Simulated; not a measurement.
# MgBe2S3: what a guessed cell relaxes into

Where does this trial cell of MgBe2S3 go when cell and atoms are let free?

Method: DFT PBE, scalar-relativistic, plane waves, PAW.

## (1) The system as given

Symmetry: P6/mmm, No. 191, hexagonal system. Conventional cell: a = 4.538 Å, b = 4.538 Å, c = 6.072 Å, α = 90.00°, β = 90.00°, γ = 120.00°. Mg (site symmetry 6/mmm) has 2 Be at 2.22 Å as nearest neighbours. Around Be (site symmetry 6mm) lie 1 Be at 1.63 Å. S (site symmetry mmm) is surrounded by 4 S at 2.27 Å and 4 Be at 2.41 Å.

Coordinates:

```
Mg Be S
1.0
     4.53797    0.00000    0.00000
    -2.26899    3.93000    0.00000
     0.00000    0.00000    6.07210
Mg Be S
1 2 3
Direct
  0.00000 0.00000 0.50000
  0.00000 0.00000 0.86574
  0.00000 0.00000 0.13426
  0.50000 0.00000 0.00000
  0.00000 0.50000 0.00000
  0.50000 0.50000 0.00000
```

The cell is invented: random cell by space group and Wyckoff sites (P6/mmm, No. 191). Its size is a rough estimate.

## (2) Probe: one point on a coarse mesh

input.yaml

```yaml
crystal:
  lattice:
    - [4.53797268, 0.0, 0.0]
    - [-2.26898634, 3.92999963, 0.0]
    - [0.0, 0.0, 6.07209666]
  atoms:
    - { symbol: Mg, position: [0.0, 0.0, 0.5] }
    - { symbol: Be, position: [0.0, 0.0, 0.86573746] }
    - { symbol: Be, position: [0.0, 0.0, 0.13426254] }
    - { symbol: S, position: [0.5, 0.0, 0.0] }
    - { symbol: S, position: [0.0, 0.5, 0.0] }
    - { symbol: S, position: [0.5, 0.5, 0.0] }
basis:
  ecutwfc: 420
kpoints:
  mp_grid: { grid: [6, 6, 4] }
hamiltonian:
  xc: pbe
scf:
  occupations: { method: gaussian, width: 0.1 }
  lower_state_search: "off"
output:
  forces: true
  stress: true
  eigenvalues: true
```

The run is started by

```console
> dft run input.yaml --threads 1 --pin off --max-ram 2560MiB --backend cpu --events-out ev --progress --plain --runs-dir out
```

Output (excerpt; [...] marks lines left out):

```text
Warning: RAYON_NUM_THREADS=1 ignored (pool sized by the plan → 1); use --threads N
[...]
Pseudopotentials: kind: paw
Pseudopotential: Mg, paw, valence charge 10, recommended cutoff 420 eV (normal), Mg.paw
Pseudopotential: Be, paw, valence charge 2, recommended cutoff 420 eV (normal), Be.paw
Pseudopotential: S, paw, valence charge 6, recommended cutoff 420 eV (normal), S.paw
Functional definition: PBE
[...]
Crystal: 6 atoms, lattice volume = 108.291 Å³
Basis set: ecut = 420 eV, 2163 PW (Γ), exchange–correlation on 64×64×90 points (8 copies of the dense FFT grid, shifted against one another)
Bands: 22, of which v1, the nominal top of the filled ones, is band 16 counted from 1 (15 counted from 0)
Symmetry: 24 space group operations
Space group: P6/mmm (ITA 191), of the structure as read, at distance tolerance 4.8e-5 Å
k-points: 21 of 144
[...]
SCF iter   1: F=—  HF=-4807.515856 eV  |F-HF|=—  |Δ(HF+E_count)|=         —  Δρ=7.34e-3  dr2=7.75e-2  ethr=1.77e-3  ⟨swp⟩=7.3  Hψ=2641  notcnv=0
[...]
SCF iter   7: F=-4807.509852 eV  HF=-4807.509852 eV  |F-HF|=7.77e-8  |Δ(HF+E_count)|=   1.33e-7  Δρ=8.47e-6  dr2=9.96e-8  ethr=3.13e-10  ⟨swp⟩=7.3  Hψ=2338  notcnv=0
[...]
SCF converged after 7 iterations
Free energy (F): -4807.509852 eV
[...]
E sigma→0 (E₀):  -4807.495183 eV
Entropy (-TS):   -0.029339 eV (-4.890 meV/atom)
Fermi energy:    6.139604 eV
[...]
--- Forces (eV/Å), atoms counted from 1 ---
  atom   1  Mg     0.00000000     0.00000000     0.00000000
  atom   2  Be     0.00000000     0.00000000    -4.11405971
  atom   3  Be     0.00000000     0.00000000     4.11405971
  atom   4  S      0.00000000     0.00000000     0.00000000
  atom   5  S     -0.00000000     0.00000000     0.00000000
  atom   6  S      0.00000000    -0.00000000     0.00000000
[...]
--- Stress (GPa, compression-positive) ---
       16.107896       0.000000       0.000000
        0.000000      16.107896       0.000000
        0.000000       0.000000      25.449218
  P = ⅓ Tr σ = 19.2217 GPa (192.217 kbar)
--- Band table (eV; the first three rows and the last of 21) ---
  k-point 0: bands = ["-69.8040", "-36.5996", "-36.5996", "-36.5022", "-12.7068", "-5.4080", "-5.4080", "-4.5438", "-2.4551", "-2.4551", "-1.1789", "2.0953", "2.9488", "4.7755", "4.7755", "7.0138", "8.4554", "8.4554", "9.8383", "10.1533", "10.3144", "10.3360"]
[...]
```

Run time: 3.9 s. Hardware: 1 thread of Arm Neoverse V1, shared host; peak memory 0.35 GiB.

Read-out: pressure 19.2 GPa, largest force 4.11 eV/Å, gap on this mesh none (metal). A guess like this is first relaxed loosely on the coarse mesh.

## (3) Rough relaxation on the coarse mesh

input.yaml: that of step 2 with these lines changed.

```diff
@@ -25 +25,6 @@
   eigenvalues: true
+relax:
+  adjacent_minimum: "off"
+  f_tol: 0.04
+  max_steps: 70
+  cell: { stress_tol: 0.4 }
```

The run is started by

```console
> dft run input.yaml --threads 1 --pin off --max-ram 2560MiB --backend cpu --events-out ev --progress --plain --runs-dir out
```

Output:

```text
Warning: RAYON_NUM_THREADS=1 ignored (pool sized by the plan → 1); use --threads N
Engine: dft, aarch64-unknown-linux-gnu
[... 5 set-up lines as earlier in the session ...]
  parameter kappa = 0.804
  parameter beta = 0.06672455060314922
  exchange = pbe_x(kappa = kappa, mu = beta*pi^2/3)
  correlation = pbe_c(beta = beta)
Crystal: 6 atoms, lattice volume = 108.291 Å³
Basis set: ecut = 420 eV, 2163 PW (Γ), exchange–correlation on 64×64×90 points (8 copies of the dense FFT grid, shifted against one another)
Bands: 22, of which v1, the nominal top of the filled ones, is band 16 counted from 1 (15 counted from 0)
[... 2 set-up lines as earlier in the session ...]
k-points: 21 of 144
Non-local potential: Mg, projectors of the file, l = 0: 3, l = 1: 2, l = 2: 1
Non-local potential: Be, projectors of the file, l = 0: 2, l = 1: 2, l = 2: 1
Non-local potential: S, projectors of the file, l = 0: 2, l = 1: 2, l = 2: 2
PAW form: soft (Blöchl's): semilocal exchange-correlation on the pseudo side does not see the compensation charge
PAW one-centre angular grid: Mg, 110 points (default); XC on 64 Gauss nodes
PAW one-centre angular grid: Be, 110 points (default); XC on 64 Gauss nodes
PAW one-centre angular grid: S, 110 points (default); XC on 64 Gauss nodes
Initial density: superposition of atomic densities (neutral atoms: chi_scale 0, normalization atom), corrected by the library's trained network
Initial wavefunctions: pseudopotential atomic-orbital guess
Functional: x = pbe(κ = 0.804, μ = 0.2195149727645171), c = pbe(β = 0.06672455060314922)
SCF iter   1: F=—  HF=-4807.515856 eV  |F-HF|=—  |Δ(HF+E_count)|=         —  Δρ=7.34e-3  dr2=7.75e-2  ethr=1.77e-3  ⟨swp⟩=7.3  Hψ=2641  notcnv=0
preconditioner: auto → LDOS  [metal: Δε(μ)=0.032 eV  Ē_g=8.483 eV  σ=0.100 eV  W_gap=0.18  n_scr=22 (ndim 8)  ℏωp=16.8 eV  f_vac=0.024  D(μ)=5.24/eV (n_scr^D=52)  β→1.0]
SCF iter   2: F=—  HF=-4807.509149 eV  |F-HF|=—  |Δ(HF+E_count)|=   6.71e-3  Δρ=2.46e-3  dr2=8.98e-3  ethr=2.42e-4  ⟨swp⟩=2.2  Hψ=820  notcnv=0  defer=15
SCF iter   3: F=—  HF=-4807.509923 eV  |F-HF|=—  |Δ(HF+E_count)|=   7.75e-4  Δρ=9.24e-4  dr2=1.47e-3  ethr=2.81e-5  ⟨swp⟩=2.3  Hψ=621  notcnv=0  defer=16
SCF iter   4: F=—  HF=-4807.509874 eV  |F-HF|=—  |Δ(HF+E_count)|=   4.92e-5  Δρ=2.20e-4  dr2=9.78e-5  ethr=4.60e-6  ⟨swp⟩=2.2  Hψ=547  notcnv=0  defer=16
SCF iter   5: F=—  HF=-4807.509849 eV  |F-HF|=—  |Δ(HF+E_count)|=   2.48e-5  Δρ=7.05e-5  dr2=5.58e-6  ethr=3.06e-7  ⟨swp⟩=2.1  Hψ=610  notcnv=0  defer=16
SCF iter   6: F=—  HF=-4807.509852 eV  |F-HF|=—  |Δ(HF+E_count)|=   2.98e-6  Δρ=2.75e-5  dr2=1.04e-6  ethr=1.74e-8  ⟨swp⟩=2.4  Hψ=769  notcnv=0  defer=16
SCF iter   7: F=-4807.509852 eV  HF=-4807.509852 eV  |F-HF|=7.76e-8  |Δ(HF+E_count)|=   1.33e-7  Δρ=8.47e-6  dr2=9.95e-8  ethr=3.13e-10  ⟨swp⟩=7.3  Hψ=2349  notcnv=0
SCF 1 converged in 7 iterations: F = -4807.509852 eV  dr2 = 9.95e-8
relax step   1: F+E_penalty+E_count = -4807.50985225 eV  Δ(F+E_penalty+E_count) = +0.000e0 eV  max|allowed force component| = 4.114e0 eV/Å  Δτ_max = 0.0000 Å  P = +19.222 GPa  Ω = 108.291 Å³  (7 SCF iters, dr2 threshold 1.00e-7 eV, accepted)
Crystal: 6 atoms, lattice volume = 118.628 Å³
Basis set: ecut = 420 eV, 2307 PW (Γ), exchange–correlation on 64×64×90 points (8 copies of the dense FFT grid, shifted against one another)
Initial density: handed on by an earlier stage of this run
Initial wavefunctions: those handed on with the density
SCF iter   1: F=—  HF=-4808.868392 eV  |F-HF|=—  |Δ(HF+E_count)|=         —  Δρ=1.71e-2  dr2=9.97e-1  ethr=3.10e-3  ⟨swp⟩=5.9  Hψ=1969  notcnv=0
preconditioner: auto → LDOS  [metal: Δε(μ)=0.008 eV  Ē_g=8.748 eV  σ=0.100 eV  W_gap=0.04  n_scr=22 (ndim 8)  ℏωp=16.4 eV  f_vac=0.115  D(μ)=9.54/eV (n_scr^D=108)  β→1.0]
SCF iter   2: F=—  HF=-4808.752524 eV  |F-HF|=—  |Δ(HF+E_count)|=   1.16e-1  Δρ=7.83e-3  dr2=1.74e-1  ethr=3.10e-3  ⟨swp⟩=1.8  Hψ=669  notcnv=0  defer=6
SCF iter   3: F=—  HF=-4808.747299 eV  |F-HF|=—  |Δ(HF+E_count)|=   5.22e-3  Δρ=3.26e-3  dr2=2.36e-2  ethr=5.44e-4  ⟨swp⟩=2.0  Hψ=510  notcnv=0  defer=24
SCF iter   4: F=—  HF=-4808.741976 eV  |F-HF|=—  |Δ(HF+E_count)|=   5.32e-3  Δρ=1.12e-3  dr2=2.49e-3  ethr=7.38e-5  ⟨swp⟩=2.1  Hψ=741  notcnv=0  defer=24
SCF iter   5: F=—  HF=-4808.741793 eV  |F-HF|=—  |Δ(HF+E_count)|=   1.82e-4  Δρ=4.50e-4  dr2=1.71e-4  ethr=7.79e-6  ⟨swp⟩=2.4  Hψ=671  notcnv=0  defer=24
SCF iter   6: F=—  HF=-4808.741895 eV  |F-HF|=—  |Δ(HF+E_count)|=   1.02e-4  Δρ=1.71e-4  dr2=7.07e-5  ethr=5.33e-7  ⟨swp⟩=2.0  Hψ=770  notcnv=0  defer=24
SCF iter   7: F=—  HF=-4808.741893 eV  |F-HF|=—  |Δ(HF+E_count)|=   1.88e-6  Δρ=3.06e-5  dr2=1.38e-6  ethr=2.21e-7  ⟨swp⟩=2.0  Hψ=737  notcnv=0  defer=24
SCF iter   8: F=-4808.741894 eV  HF=-4808.741894 eV  |F-HF|=6.28e-8  |Δ(HF+E_count)|=   2.74e-7  Δρ=8.78e-6  dr2=1.36e-7  ethr=1.87e-9  ⟨swp⟩=8.9  Hψ=2140  notcnv=0
SCF 2 converged in 8 iterations: F = -4808.741894 eV  dr2 = 1.36e-7
relax step   2: F+E_penalty+E_count = -4808.74189361 eV  Δ(F+E_penalty+E_count) = -1.232e0 eV  max|allowed force component| = 2.079e0 eV/Å  Δτ_max = 0.0264 Å  P = +11.825 GPa  Ω = 118.628 Å³  energy of the carried Pulay correction = -9.774e-4 eV  (8 SCF iters, dr2 threshold 6.00e-7 eV, accepted)
Crystal: 6 atoms, lattice volume = 132.342 Å³
Basis set: ecut = 420 eV, 2567 PW (Γ), exchange–correlation on 64×64×90 points (8 copies of the dense FFT grid, shifted against one another)
SCF iter   1: F=—  HF=-4809.871954 eV  |F-HF|=—  |Δ(HF+E_count)|=         —  Δρ=2.32e-2  dr2=2.31e0  ethr=3.10e-3  ⟨swp⟩=5.7  Hψ=1940  notcnv=0
preconditioner: auto → LDOS  [metal: Δε(μ)=0.101 eV  Ē_g=8.625 eV  σ=0.100 eV  W_gap=0.45  n_scr=22 (ndim 8)  ℏωp=15.8 eV  f_vac=0.140  D(μ)=3.64/eV (n_scr^D=22)  β→1.0]
SCF iter   2: F=—  HF=-4809.661778 eV  |F-HF|=—  |Δ(HF+E_count)|=   2.10e-1  Δρ=1.22e-2  dr2=4.34e-1  ethr=3.10e-3  ⟨swp⟩=2.2  Hψ=889  notcnv=0  defer=24
SCF iter   3: F=—  HF=-4809.580359 eV  |F-HF|=—  |Δ(HF+E_count)|=   8.14e-2  Δρ=1.24e-3  dr2=5.17e-3  ethr=1.36e-3  ⟨swp⟩=2.2  Hψ=725  notcnv=0  defer=22
SCF iter   4: F=—  HF=-4809.579993 eV  |F-HF|=—  |Δ(HF+E_count)|=   3.65e-4  Δρ=6.17e-4  dr2=7.29e-4  ethr=1.61e-5  ⟨swp⟩=2.2  Hψ=839  notcnv=0  defer=22
SCF iter   5: F=—  HF=-4809.580128 eV  |F-HF|=—  |Δ(HF+E_count)|=   1.34e-4  Δρ=3.03e-4  dr2=1.49e-4  ethr=2.28e-6  ⟨swp⟩=2.0  Hψ=761  notcnv=0  defer=22
SCF iter   6: F=—  HF=-4809.579989 eV  |F-HF|=—  |Δ(HF+E_count)|=   1.38e-4  Δρ=1.06e-4  dr2=2.60e-5  ethr=4.66e-7  ⟨swp⟩=2.0  Hψ=737  notcnv=0  defer=22
SCF iter   7: F=—  HF=-4809.579988 eV  |F-HF|=—  |Δ(HF+E_count)|=   1.26e-6  Δρ=3.60e-5  dr2=3.00e-6  ethr=8.13e-8  ⟨swp⟩=2.1  Hψ=611  notcnv=0  defer=22
SCF iter   8: F=-4809.579988 eV  HF=-4809.579988 eV  |F-HF|=1.87e-7  |Δ(HF+E_count)|=   9.36e-8  Δρ=1.10e-5  dr2=3.15e-7  ethr=1.87e-9  ⟨swp⟩=8.8  Hψ=2019  notcnv=0
SCF 3 converged in 8 iterations: F = -4809.579988 eV  dr2 = 3.15e-7
relax step   3: F+E_penalty+E_count = -4809.57998784 eV  Δ(F+E_penalty+E_count) = -8.381e-1 eV  max|allowed force component| = 7.502e-1 eV/Å  Δτ_max = 0.0288 Å  P = +5.801 GPa  Ω = 132.342 Å³  energy of the carried Pulay correction = -2.145e-3 eV  (8 SCF iters, dr2 threshold 6.00e-7 eV, accepted)
[... 13 lines left out ...]
relax step   4: F+E_penalty+E_count = -4809.92544771 eV  Δ(F+E_penalty+E_count) = -3.455e-1 eV  max|allowed force component| = 2.617e-1 eV/Å  Δτ_max = 0.0118 Å  P = +1.299 GPa  Ω = 147.496 Å³  energy of the carried Pulay correction = -3.292e-3 eV  (8 SCF iters, dr2 threshold 6.00e-7 eV, accepted)
[... 12 lines left out ...]
relax step   5: F+E_penalty+E_count = -4809.95386426 eV  Δ(F+E_penalty+E_count) = -2.842e-2 eV  max|allowed force component| = 8.542e-2 eV/Å  Δτ_max = 0.0072 Å  P = +0.114 GPa  Ω = 152.582 Å³  energy of the carried Pulay correction = -3.648e-3 eV  (7 SCF iters, dr2 threshold 6.00e-7 eV, accepted)
[... 10 lines left out ...]
relax step   6: F+E_penalty+E_count = -4809.95530497 eV  Δ(F+E_penalty+E_count) = -1.441e-3 eV  max|allowed force component| = 3.021e-2 eV/Å  Δτ_max = 0.0034 Å  P = -0.025 GPa  Ω = 153.235 Å³  energy of the carried Pulay correction = -3.693e-3 eV  (6 SCF iters, dr2 threshold 4.56e-7 eV, accepted)
[... 12 lines left out ...]
relax step   7: F+E_penalty+E_count = -4809.97868251 eV  Δ(F+E_penalty+E_count) = -2.338e-2 eV  max|allowed force component| = 2.626e-2 eV/Å  Δτ_max = 0.0000 Å  P = +0.170 GPa  Ω = 153.235 Å³  stress off target by 4.05e-1 GPa  SCF on the basis re-selected at this cell (its energy is not comparable with the rows above)  (6 SCF iters)
[... 11 lines left out ...]
relax step   8: F+E_penalty+E_count = -4809.97979369 eV  Δ(F+E_penalty+E_count) = -1.111e-3 eV  max|allowed force component| = 1.439e-2 eV/Å  Δτ_max = 0.0003 Å  P = +0.009 GPa  Ω = 154.142 Å³  energy of the carried Pulay correction = -3.591e-5 eV  (6 SCF iters, dr2 threshold 4.11e-7 eV, accepted)
iter 1 solved again at ethr=1.83e-5 eV; its pass at ethr=3.10e-3 eV (dr2=5.85e-3 eV) is discarded
SCF iter   1: F=—  HF=-4809.979688 eV  |F-HF|=—  |Δ(HF+E_count)|=         —  Δρ=1.66e-5  dr2=2.24e-7  ethr=1.83e-5  ⟨swp⟩=2.1  Hψ=3244  notcnv=0
eigensolver tolerance schedule: the retry pair's looser diagonalisation over-reported the residual by 26067.36 of it (diagonalisation noise at an unbounded share of the residual, at the tolerance the schedule requests for it); recorded, not acted on — ethr = c·dr2/N_el stays at c = 1.0e-1
preconditioner: auto → LDOS  [metal: Δε(μ)=0.036 eV  Ē_g=7.888 eV  σ=0.100 eV  W_gap=0.20  n_scr=22 (ndim 8)  ℏωp=14.7 eV  f_vac=0.154  D(μ)=6.78/eV (n_scr^D=54)  β→1.0]
SCF iter   2: F=—  HF=-4809.979827 eV  |F-HF|=—  |Δ(HF+E_count)|=   1.39e-4  Δρ=1.65e-5  dr2=2.20e-7  ethr=7.01e-10  ⟨swp⟩=3.5  Hψ=1190  notcnv=0
SCF iter   3: F=—  HF=-4809.979827 eV  |F-HF|=—  |Δ(HF+E_count)|=   1.00e-7  Δρ=5.66e-6  dr2=3.48e-8  ethr=6.87e-10  ⟨swp⟩=2.0  Hψ=546  notcnv=0
SCF iter   4: F=—  HF=-4809.979827 eV  |F-HF|=—  |Δ(HF+E_count)|=   4.94e-9  Δρ=3.97e-6  dr2=1.47e-8  ethr=1.09e-10  ⟨swp⟩=2.0  Hψ=803  notcnv=0
SCF iter   5: F=—  HF=-4809.979827 eV  |F-HF|=—  |Δ(HF+E_count)|=   2.34e-9  Δρ=2.37e-6  dr2=5.21e-9  ethr=4.58e-11  ⟨swp⟩=1.0  Hψ=462  notcnv=0
SCF iter   6: F=-4809.979827 eV  HF=-4809.979827 eV  |F-HF|=6.51e-10  |Δ(HF+E_count)|=  4.63e-10  Δρ=1.02e-6  dr2=9.15e-10  ethr=1.20e-11  ⟨swp⟩=4.2  Hψ=1513  notcnv=0
SCF 9 converged in 6 iterations: F = -4809.979827 eV  dr2 = 9.15e-10
relax step   9: F+E_penalty+E_count = -4809.97982735 eV  Δ(F+E_penalty+E_count) = -3.366e-5 eV  max|allowed force component| = 1.418e-2 eV/Å  Δτ_max = 0.0000 Å  P = +0.009 GPa  Ω = 154.142 Å³  stress off target by 1.31e-2 GPa  SCF on the basis re-selected at this cell (its energy is not comparable with the rows above)  (6 SCF iters)
basis re-selected at this cell: Δ(F+E_penalty+E_count) = -3.366e-5 eV, ΔP = -0.000 GPa vs the last step (what re-selecting the basis moved, of the pressure what is left beyond the Pulay correction that the steps carried, after the strain that the cell walked since its last selection, with what the two solves' SCF thresholds leave and, on support functions, any second-order correction that the steps lacked; it is no measure of the basis error at this ecutwfc). This SCF's stress stands 1.31e-2 GPa from its target on what of the cell is left free (relax.cell.stress_tol is 4.00e-1 GPa) and its largest allowed force component is 1.42e-2 eV/Å (relax.f_tol is 4.00e-2 eV/Å): within both
SCF converged after 6 iterations
Free energy (F): -4809.979827 eV
Harris-Foulkes:  -4809.979827 eV  (|F-HF|=6.51e-10)
Internal energy: -4809.945904 eV  (E = F + TS)
E sigma→0 (E₀):  -4809.962866 eV
Entropy (-TS):   -0.033923 eV (-5.654 meV/atom)
Fermi energy:    2.915194 eV
--- Per-component energies (eV) ---
  E_band       = -451.918377
  E_kinetic    = 420.477859
  E_local      = -2667.966711  (includes V_loc(G=0)·N_el)
  E_nonlocal   = 195.034738
  E_hartree    = 989.147038
  E_xc         = -351.729229
  E_vxc        = -330.722634  (∫ρ·V_xc dr)
  E_paw        = -2212.504460  (= ΣΔE_a)
  E_vpaw       = -47.035304  (= ΣTr[D̂ρ^β])
  E_aug_tail   = -0.000000  (compensation charges beyond the density's cutoff)
  E_ewald      = -1182.405139
  E_smearing   = -0.033923  (= −TS)
  E_closure    = -0.000000  (closes the sum)
  Σ components = -4809.979827   (vs F -4809.979827, Δ=0.00e0)
--- Forces (eV/Å), atoms counted from 1 ---
  atom   1  Mg     0.00000000     0.00000000     0.00000000
  atom   2  Be     0.00000000     0.00000000    -0.01417592
  atom   3  Be     0.00000000    -0.00000000     0.01417592
  atom   4  S      0.00000000     0.00000000     0.00000000
  atom   5  S     -0.00000000    -0.00000000     0.00000000
  atom   6  S      0.00000000     0.00000000     0.00000000
  max |Σ_I F_I| component: 7.89e-31 eV/Å
--- Stress (GPa, compression-positive) ---
        0.013138      -0.000000       0.000000
       -0.000000       0.013138       0.000000
        0.000000       0.000000       0.000235
  P = ⅓ Tr σ = 0.0088 GPa (0.088 kbar)
--- Band table (eV; the first three rows and the last of 21) ---
  k-point 0: bands = ["-73.2095", "-40.0188", "-40.0188", "-39.8749", "-13.0099", "-8.1039", "-8.1039", "-4.9390", "-3.1916", "-3.1916", "-2.3264", "-0.3595", "0.8462", "2.0473", "2.0473", "3.2014", "5.4460", "5.7270", "5.7270", "6.3421", "6.3421", "6.5918"]
  k-point 1: bands = ["-73.2095", "-40.0188", "-40.0188", "-39.8749", "-13.0096", "-8.1039", "-8.1039", "-4.9389", "-3.1909", "-3.1909", "-2.4210", "-0.1195", "0.9150", "2.0416", "2.0416", "2.8867", "5.4460", "5.4684", "5.4684", "6.3381", "6.4834", "6.4834"]
  k-point 2: bands = ["-73.2095", "-40.0188", "-40.0188", "-39.8749", "-13.0094", "-8.1038", "-8.1038", "-4.9389", "-3.1901", "-3.1901", "-2.5025", "0.1090", "1.0577", "2.0360", "2.0360", "2.4976", "5.3020", "5.3020", "5.4461", "6.1373", "6.5371", "6.5371"]
  k-point 20: bands = ["-73.2095", "-40.0189", "-40.0189", "-39.8749", "-11.3498", "-11.3498", "-8.9157", "-2.5472", "-1.6801", "-1.6801", "-0.6189", "-0.6189", "-0.0916", "2.4399", "2.7293", "2.7293", "2.8538", "3.8751", "5.1942", "5.1942", "5.2877", "6.1209"]
--- Relaxed structure (7 steps of the walk, 7 accepted, 2 SCFs on fresh bases) ---
  F+E_penalty+E_count = -4809.97982735 eV   max|allowed force component| = 1.418e-2 eV/Å   (the final SCF, on the basis selected at the relaxed cell)
  cell:  # Å, volume = 154.1423 Å³
    - [4.987280854201785, 1.2224002114491395e-33, 0.0]
    - [-2.4936404271008925, 4.319111915546501, 0.0]
    - [0.0, 0.0, 7.155888098352982]
  atoms:
    - { symbol: Mg, position: [-2.2617997820038014e-34, -2.955665669637979e-34, 0.5] }
    - { symbol: Be, position: [5.751310556244125e-34, 1.965339003127153e-34, 0.8528889345437093] }
    - { symbol: Be, position: [-3.910065615659347e-34, 1.740728831341193e-34, 0.14711106545629068] }
    - { symbol: S, position: [0.5, -1.3323467008212651e-34, -1.6665117245566668e-19] }
    - { symbol: S, position: [0.0, 0.5, -1.6665117245566668e-19] }
    - { symbol: S, position: [0.5, 0.5, -1.6665117245566668e-19] }
```

It took 42 s on 1 thread of Arm Neoverse V1, shared host; peak memory 0.4 GiB.

The steps of the relaxation:

| step | E - E(step 1) (eV/cell) | largest force component (eV/Å) | pressure (GPa) | volume (Å³) |
| --- | --- | --- | --- | --- |
| 1 | 0.0000 | 4.1141 | 19.22 | 108.29 |
| 2 | -1.2320 | 2.0790 | 11.83 | 118.63 |
| 3 | -2.0701 | 0.7502 | 5.80 | 132.34 |
| 4 | -2.4156 | 0.2617 | 1.30 | 147.50 |
| 5 | -2.4440 | 0.0854 | 0.11 | 152.58 |
| 6 | -2.4455 | 0.0302 | -0.03 | 153.23 |
| 7 | -2.4688 | 0.0263 | 0.17 | 153.23 |
| 8 | -2.4699 | 0.0144 | 0.01 | 154.14 |
| 9 | -2.4700 | 0.0142 | 0.01 | 154.14 |

Step 1 is the start. Steps 7, 9 each repeat the geometry before them on a plane-wave basis chosen anew, so the energy can jump there without any move.

|  | before | after | change |
| --- | --- | --- | --- |
| a (Å) | 4.538 | 4.987 | +9.9 % |
| b (Å) | 4.538 | 4.987 | +9.9 % |
| c (Å) | 6.072 | 7.156 | +17.8 % |
| volume (Å³/atom) | 18.05 | 25.69 | +42.3 % |
| shortest distance (Å) | 1.631 | 2.105 | +29.1 % |
| space group (0.01 Å) | P6/mmm | P6/mmm | same |

The run keeps the 24 symmetry operations of the start, so it could not have lowered the symmetry.

(Part 1 of 2 ends here.)
